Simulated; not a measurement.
# Al2P2H: the cost of one run

Method: DFT PBE+D3(BJ), scalar-relativistic, plane waves, PAW.

7 further runs of the same task are left out: 7 set aside as unsound or not needed. Runs told in other sessions of the task aren't counted.

### Step 1. The structure to begin with

The structure is monoclinic, space group Cm (No. 8). The conventional cell has a = 13.601 Å, b = 7.853 Å, c = 18.009 Å, α = 90.00°, β = 90.00°, γ = 90.00°. Al (site symmetry m) has 3 P at 2.27 Å in its first shell of neighbours. Around Al (site symmetry 1) lie 3 P at 2.27 Å. Al (site symmetry m) is surrounded by 2 H at 1.36 to 1.82 Å and 3 P at 2.27 Å. P (site symmetry m) is surrounded by 3 Al at 2.27 Å. P (site symmetry 1) is surrounded by 3 Al at 2.27 Å. P (site symmetry m) is surrounded by 2 H at 1.36 to 1.83 Å and 3 Al at 2.27 Å. H (site symmetry m) is surrounded by 1 H at 0.65 Å.

Structure file:

```
Al P H
1.0
     7.85261    0.00000    0.00000
    -3.92631    6.80056    0.00000
     0.00000    0.00000   18.00875
Al P H
4 4 2
Direct
  0.16667 0.33333 0.22260
  0.16667 0.83333 0.22260
  0.66667 0.33333 0.22260
  0.66667 0.83333 0.22260
  0.33333 0.16667 0.22211
  0.33333 0.66667 0.22211
  0.83333 0.16667 0.22211
  0.83333 0.66667 0.22211
  0.72610 0.77390 0.28313
  0.77390 0.72610 0.28313
```

This is the geometry of the first run shown, built on a cell relaxed beforehand with the same method.

### Step 2. What is varied

Atoms count from 1 in the order of the input.

H2 lies flat over one site of a rigid substrate while its bond length and height are varied.

First coordinate, distance H9-H10: 8 values from 0.650 to 2.650 Å. Second coordinate, height of the H2 axis above the plane of Al1: 9 values from 0.45 to 3.60 Å.

Nothing else is relaxed. Points are written as (first, second).

### Step 3. Point (0.650 Å, 1.09 Å)

The cell repeats along c, and a dipole correction in the vacuum removes the field between the copies.

input.yaml reads:

```yaml
crystal:
  lattice:
    - [7.8526112915, -1.0e-10, 0.0]
    - [-3.9263056457, 6.8005608646, 0.0]
    - [0.0, 0.0, 18.0087508995]
  atoms:
    - { symbol: Al, position: [0.1666666667, 0.3333333333, 0.2226001638] }
    - { symbol: Al, position: [0.1666666667, 0.8333333333, 0.2226001638] }
    - { symbol: Al, position: [0.6666666667, 0.3333333333, 0.2226001638] }
    - { symbol: Al, position: [0.6666666667, 0.8333333333, 0.2226001638] }
    - { symbol: P, position: [0.3333333333, 0.1666666667, 0.2221142389] }
    - { symbol: P, position: [0.3333333333, 0.6666666667, 0.2221142389] }
    - { symbol: P, position: [0.8333333333, 0.1666666667, 0.2221142389] }
    - { symbol: P, position: [0.8333333333, 0.6666666667, 0.2221142389] }
    - { symbol: H, position: [0.726104912, 0.773895088, 0.2831262939] }
    - { symbol: H, position: [0.773895088, 0.726104912, 0.2831262939] }
basis:
  ecutwfc: 420
kpoints:
  mp_grid: { grid: [6, 6, 1] }
hamiltonian:
  xc: pbe
  pseudopotentials: { kind: paw, paw: { folder: soft_1 } }
  dispersion: d3bj
scf:
  occupations: { method: gaussian, width: 0.05 }
output:
  forces: true
  eigenvalues: true
efield:
  axis: 3
  dipole_correction: true
  ramp_width: 0.04
```

Started as:

```sh
$ dft run input.yaml --threads 1 --pin off --max-ram 3072MiB --backend cpu --events-out ev --progress --plain --runs-dir out
```

What time and memory should one allow on 1 thread of Arm Neoverse V2, shared host?

About 39 s, with a peak of 0.84 GiB.
